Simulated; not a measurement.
# C3HF5O2: harmonic frequencies at the relaxed geometry

At which frequencies does C3HF5O2 vibrate? A script is to give harmonic frequencies at the relaxed geometry; the system is C3HF5O2. SMILES: OC(=O)C(F)(F)C(F)(F)F.

Computed with an electronic-structure code through its Python package. Level of theory: PBE/cc-pVDZ.

### Step 1. The system

Bond lengths: O1–C2 1.354 Å, C2–O3 1.223 Å, C2–C4 1.511 Å, C4–F5 1.369 Å, C4–F6 1.368 Å, C4–C7 1.516 Å, C7–F8 1.358 Å, C7–F9 1.356 Å, C7–F10 1.355 Å, O1–H11 0.982 Å. Angles (14 of 16 angles, heavy atoms first): O1–C2–O3 118.9°, O1–C2–C4 114.4°, O3–C2–C4 126.7°, C2–C4–F5 112.5°, C2–C4–F6 111.8°, C2–C4–C7 106.2°, F5–C4–F6 105.3°, F5–C4–C7 110.5°, F6–C4–C7 110.6°, C4–C7–F8 111.5°, C4–C7–F9 112.3°, C4–C7–F10 112.6°, F8–C7–F9 106.6°, F8–C7–F10 106.6°.

The script holds or builds the structure itself.

### Step 2. The script

c3hf5o2.py

```python
"""Harmonic frequencies of C3HF5O2 at its relaxed geometry."""

import dft as az
import numpy as np
from rdkit import Chem
from rdkit.Chem import AllChem


def main() -> None:
    # start geometry from RDKit
    rd = Chem.AddHs(Chem.MolFromSmiles("OC(=O)C(F)(F)C(F)(F)F"))
    AllChem.EmbedMolecule(rd, randomSeed=809)
    AllChem.UFFOptimizeMolecule(rd)
    c3hf5o2 = az.Crystal.molecule()
    for atom, xyz in zip(rd.GetAtoms(), rd.GetConformer().GetPositions()):
        c3hf5o2 = c3hf5o2.atom(atom.GetSymbol(), xyz.round(5).tolist())

    model = (
        c3hf5o2.calculation()
        .basis(gaussian="cc-pVDZ")
        .functional("pbe")
    )
    symbols = [site.symbol for site in c3hf5o2.cartesian_sites]
    start = np.array([site.position_ang for site in c3hf5o2.cartesian_sites], dtype=float)
    def progress(event):
        if event["event"] == "relax_step":
            row = event["data"]
            print(f"step {row['step']:3d}  E = {row['lagrangian_ev']:.6f} eV  largest force component {row['allowed_force_max_ev_ang']:.4f} eV/A")


    summary = model.relax(force_tolerance=0.003).session().plan().execute(on_event=progress).report
    end = np.array(summary["positions_ang"])

    print("final positions (A) and the move of each atom")
    for symbol, xyz, old in zip(symbols, end, start):
        print(f"{symbol:2s} {xyz[0]:10.5f} {xyz[1]:10.5f} {xyz[2]:10.5f}   {np.linalg.norm(xyz - old):7.4f}")

    # frequencies need a stationary point, so they are taken at the relaxed geometry
    minimum = az.Crystal.molecule()
    for symbol, place in zip(symbols, end):
        minimum = minimum.atom(symbol, place.tolist())
    vibrating = (
        minimum.calculation()
        .basis(gaussian="cc-pVDZ")
        .functional("pbe")
        .phonons(temperatures=(100, 500, 100))
    )
    vib = vibrating.run(threads=1, backend="cpu").report["vibrations"]
    sums = vib["harmonic_sums"]
    modes = [m["omega_inv_cm"] for m in sums["modes_at_gamma"] if m["rigid_motion"] == "no"]
    for number, w in enumerate(modes, start=1):
        print(f"mode {number:2d} {w:9.1f} 1/cm {w / 8065.544 * 1000:8.2f} meV")
    print("imaginary modes:", sum(w < 0 for w in modes), " zero-point energy:", round(sums["zero_point_energy_ev"], 4), "eV")
    print("T (K)   F_vib (eV)   S_vib (meV/K)   C_vib (meV/K)")
    for row in zip(sums["temperatures_k"], sums["vibrational_free_energy_ev"], vib["entropy_ev_per_k"], vib["heat_capacity_ev_per_k"]):
        print(f"{row[0]:6.1f} {row[1]:11.4f} {1000 * row[2]:13.4f} {1000 * row[3]:15.4f}")


if __name__ == "__main__":
    main()
```

### Step 3. What the engine is handed

The engine receives this input (first run):

```yaml
crystal:
  periodic: [false, false, false]
  atoms:
    - { symbol: O, position_ang: [2.05992, 0.25426, 0.11998] }
    - { symbol: C, position_ang: [0.97743, -0.49704, -0.32824] }
    - { symbol: O, position_ang: [1.06679, -1.14389, -1.40643] }
    - { symbol: C, position_ang: [-0.30867, -0.49275, 0.44472] }
    - { symbol: F, position_ang: [-0.03046, -0.33962, 1.79232] }
    - { symbol: F, position_ang: [-0.96005, -1.70213, 0.26695] }
    - { symbol: C, position_ang: [-1.21932, 0.64781, -0.01758] }
    - { symbol: F, position_ang: [-1.52823, 0.5006, -1.35882] }
    - { symbol: F, position_ang: [-2.3927, 0.62956, 0.71476] }
    - { symbol: F, position_ang: [-0.59343, 1.86768, 0.17284] }
    - { symbol: H, position_ang: [2.92872, 0.27552, -0.40052] }
basis:
  gaussian:
    orbitals: cc-pVDZ
hamiltonian:
  xc: pbe
relax:
  f_tol: 0.003
```

### Step 4. Launch

Started as:

```sh
$ python c3hf5o2.py
```

Log:

```text
step   1  E = -20785.792227 eV  largest force component 4.6878 eV/A
step   2  E = -20786.293385 eV  largest force component 1.7428 eV/A
step   3  E = -20786.386341 eV  largest force component 0.2208 eV/A
step   4  E = -20786.388426 eV  largest force component 0.0935 eV/A
step   5  E = -20786.388906 eV  largest force component 0.0485 eV/A
step   6  E = -20786.389065 eV  largest force component 0.0204 eV/A
step   7  E = -20786.389330 eV  largest force component 0.0323 eV/A
step   8  E = -20786.389706 eV  largest force component 0.0820 eV/A
step   9  E = -20786.389866 eV  largest force component 0.0552 eV/A
step  10  E = -20786.390370 eV  largest force component 0.0665 eV/A
step  11  E = -20786.390787 eV  largest force component 0.0568 eV/A
step  12  E = -20786.391042 eV  largest force component 0.2141 eV/A
step  13  E = -20786.391711 eV  largest force component 0.1188 eV/A
step  14  E = -20786.392440 eV  largest force component 0.0732 eV/A
step  15  E = -20786.393233 eV  largest force component 0.0340 eV/A
step  16  E = -20786.393701 eV  largest force component 0.0286 eV/A
step  17  E = -20786.393786 eV  largest force component 0.0904 eV/A
step  18  E = -20786.393969 eV  largest force component 0.0297 eV/A
step  19  E = -20786.394020 eV  largest force component 0.0142 eV/A
step  20  E = -20786.394027 eV  largest force component 0.0215 eV/A
step  21  E = -20786.394055 eV  largest force component 0.0043 eV/A
[...]
O     1.27028   -1.46108   -1.17653    0.4414
C    -0.28544   -0.50861    0.44706    0.0282
F    -0.00500   -0.38788    1.78152    0.0556
F    -0.98878   -1.65185    0.24576    0.0617
C    -1.18061    0.69302    0.02586    0.0737
F    -1.30597    0.70958   -1.32383    0.3071
F    -2.40700    0.58431    0.57355    0.1490
F    -0.63115    1.85936    0.42195    0.2521
H     2.65326    0.32056   -0.59238    0.3387
mode  1      28.8 1/cm     3.57 meV
mode  2      52.8 1/cm     6.54 meV
mode  3     138.4 1/cm    17.16 meV
mode  4     199.4 1/cm    24.73 meV
mode  5     228.5 1/cm    28.33 meV
mode  6     267.3 1/cm    33.14 meV
mode  7     336.9 1/cm    41.77 meV
mode  8     353.4 1/cm    43.82 meV
mode  9     361.3 1/cm    44.80 meV
mode 10     466.5 1/cm    57.84 meV
mode 11     514.5 1/cm    63.78 meV
mode 12     532.9 1/cm    66.08 meV
mode 13     578.2 1/cm    71.69 meV
mode 14     621.6 1/cm    77.06 meV
mode 15     656.9 1/cm    81.44 meV
mode 16     734.0 1/cm    91.00 meV
mode 17     749.6 1/cm    92.94 meV
mode 18     991.4 1/cm   122.91 meV
mode 19    1110.9 1/cm   137.73 meV
mode 20    1130.5 1/cm   140.17 meV
mode 21    1165.0 1/cm   144.44 meV
mode 22    1186.2 1/cm   147.08 meV
mode 23    1199.3 1/cm   148.69 meV
mode 24    1281.4 1/cm   158.88 meV
mode 25    1353.3 1/cm   167.79 meV
mode 26    1816.5 1/cm   225.21 meV
mode 27    3568.3 1/cm   442.41 meV
imaginary modes: 0  zero-point energy: 1.3405 eV
T (K)   F_vib (eV)   S_vib (meV/K)   C_vib (meV/K)
 100.0      1.3233        0.3701          0.3974
 200.0      1.2661        0.7743          0.8054
 300.0      1.1689        1.1658          1.1344
 400.0      1.0339        1.5287          1.3896
 500.0      0.8642        1.8605          1.5815
```

Run time: 8.4 min. Hardware: 1 thread of Arm Neoverse V1, shared host; peak memory 0.33 GiB.

### Step 5. What changed from run to run

The engine's inputs for the other runs:

Run 2, against run 1:

```diff
@@ -4,11 +4,11 @@
-    - { symbol: O, position_ang: [2.05992, 0.25426, 0.11998] }
-    - { symbol: C, position_ang: [0.97743, -0.49704, -0.32824] }
-    - { symbol: O, position_ang: [1.06679, -1.14389, -1.40643] }
-    - { symbol: C, position_ang: [-0.30867, -0.49275, 0.44472] }
-    - { symbol: F, position_ang: [-0.03046, -0.33962, 1.79232] }
-    - { symbol: F, position_ang: [-0.96005, -1.70213, 0.26695] }
-    - { symbol: C, position_ang: [-1.21932, 0.64781, -0.01758] }
-    - { symbol: F, position_ang: [-1.52823, 0.5006, -1.35882] }
-    - { symbol: F, position_ang: [-2.3927, 0.62956, 0.71476] }
-    - { symbol: F, position_ang: [-0.59343, 1.86768, 0.17284] }
-    - { symbol: H, position_ang: [2.92872, 0.27552, -0.40052] }
+    - { symbol: O, position_ang: [1.8472705453446756, 0.43419767535432824, -0.035691023420548175] }
+    - { symbol: C, position_ang: [1.033136336128234, -0.5916130159692063, -0.3672890650769224] }
+    - { symbol: O, position_ang: [1.2702803969833272, -1.461079324662549, -1.1765305678015494] }
+    - { symbol: C, position_ang: [-0.2854389017332865, -0.508613878687025, 0.44706083125086293] }
+    - { symbol: F, position_ang: [-0.004998027892579316, -0.3878831771432012, 1.7815235010432526] }
+    - { symbol: F, position_ang: [-0.9887799736425937, -1.651847448105894, 0.2457569292111358] }
+    - { symbol: C, position_ang: [-1.1806107274995266, 0.6930244627451639, 0.02585641445375477] }
+    - { symbol: F, position_ang: [-1.3059668924958308, 0.7095818492935811, -1.3238302430802147] }
+    - { symbol: F, position_ang: [-2.4069953499323367, 0.5843142421137315, 0.5735532149889917] }
+    - { symbol: F, position_ang: [-0.6311530385936086, 1.859357828064109, 0.4219542351131315] }
+    - { symbol: H, position_ang: [2.6532556333335253, 0.3205607869969617, -0.5923842266818948] }
@@ -20,2 +20,5 @@
-relax:
-  f_tol: 0.003
+phonons:
+  temperatures:
+    t_min: 100.0
+    t_max: 500.0
+    t_step: 100.0
```

### Step 6. What each run gave

From the records of these 2 runs:

```csv
run,kind of run,energy from run 1 (eV),SCF cycles in all,CPU time (s)
1,relaxation,0.0000,185,190
2,phonons,0.0000,419,310
```

### Step 7. How the relaxation of run 1 went

Relaxation path:

```
step  E - E(step 1) (eV)  largest force component (eV/Å)
   1              0.0000                          4.6878
   2             -0.5012                          1.7428
   3             -0.5941                          0.2208
   4             -0.5962                          0.0935
   5             -0.5967                          0.0485
   6             -0.5968                          0.0204
   7             -0.5971                          0.0323
   8             -0.5975                          0.0820
   9             -0.5976                          0.0552
  10             -0.5981                          0.0665
  11             -0.5986                          0.0568
  12             -0.5988                          0.2141
  13             -0.5995                          0.1188
  14             -0.6002                          0.0732
  15             -0.6010                          0.0340
  16             -0.6015                          0.0286
  17             -0.6016                          0.0904
  18             -0.6017                          0.0297
  19             -0.6018                          0.0142
  20             -0.6018                          0.0215
  21             -0.6018                          0.0043
  22             -0.6018                          0.0019
```

Step 1 is the start.

Before: Bond lengths: O1–C2 1.392 Å, C2–O3 1.261 Å, C2–C4 1.501 Å, C4–F5 1.385 Å, C4–F6 1.385 Å, C4–C7 1.531 Å, C7–F8 1.384 Å, C7–F9 1.383 Å, C7–F10 1.384 Å, O1–H11 1.013 Å. Angles (14 of 16 angles, heavy atoms first): O1–C2–O3 119.8°, O1–C2–C4 119.9°, O3–C2–C4 120.2°, C2–C4–F5 109.2°, C2–C4–F6 109.5°, C2–C4–C7 110.9°, F5–C4–F6 108.4°, F5–C4–C7 109.3°, F6–C4–C7 109.4°, C4–C7–F8 110.2°, C4–C7–F9 109.6°, C4–C7–F10 110.2°, F8–C7–F9 108.8°, F8–C7–F10 109.1°.

After: Bond lengths: O1–C2 1.351 Å, C2–O3 1.211 Å, C2–C4 1.552 Å, C4–F5 1.369 Å, C4–F6 1.357 Å, C4–C7 1.556 Å, C7–F8 1.356 Å, C7–F9 1.348 Å, C7–F10 1.349 Å, O1–H11 0.986 Å. Angles (14 of 16 angles, heavy atoms first): O1–C2–O3 126.2°, O1–C2–C4 110.0°, O3–C2–C4 123.7°, C2–C4–F5 110.0°, C2–C4–F6 108.5°, C2–C4–C7 112.8°, F5–C4–F6 109.0°, F5–C4–C7 108.3°, F6–C4–C7 108.2°, C4–C7–F8 109.4°, C4–C7–F9 110.6°, C4–C7–F10 110.7°, F8–C7–F9 108.8°, F8–C7–F10 108.6°.

### Step 8. Vibrations

Frequencies (cm⁻¹; negative: imaginary): 29, 53, 138, 199, 228, 267, 337, 353, 361, 467, 514, 533, 578, 622, 657, 734, 750, 991, 1111, 1131, 1165, 1186, 1199, 1281, 1353, 1816, 3568.

### Step 9. What came out

| quantity | value |
| --- | --- |
| runs compared | 2 |
| moves of the relaxation of run 1 | 21 |
| energy gained in run 1 | 0.602 eV |
| last largest force component of run 1 | 0.0019 eV/Å |
| highest frequency | 3568 cm⁻¹ |
| imaginary modes | 0 |
| zero-point energy | 1.341 eV |

In words: Run 1: After 21 moves the largest shift is 0.441 Å, of atom 3 (O). All frequencies are real, so the geometry is a minimum. The values are harmonic; measured fundamentals also hold anharmonic shifts, mostly downward for stretches. Notes:
- The frequencies are harmonic and unscaled, in a modest basis.
- The result belongs to the one conformer reached from this start, and soft torsions count as harmonic oscillators.
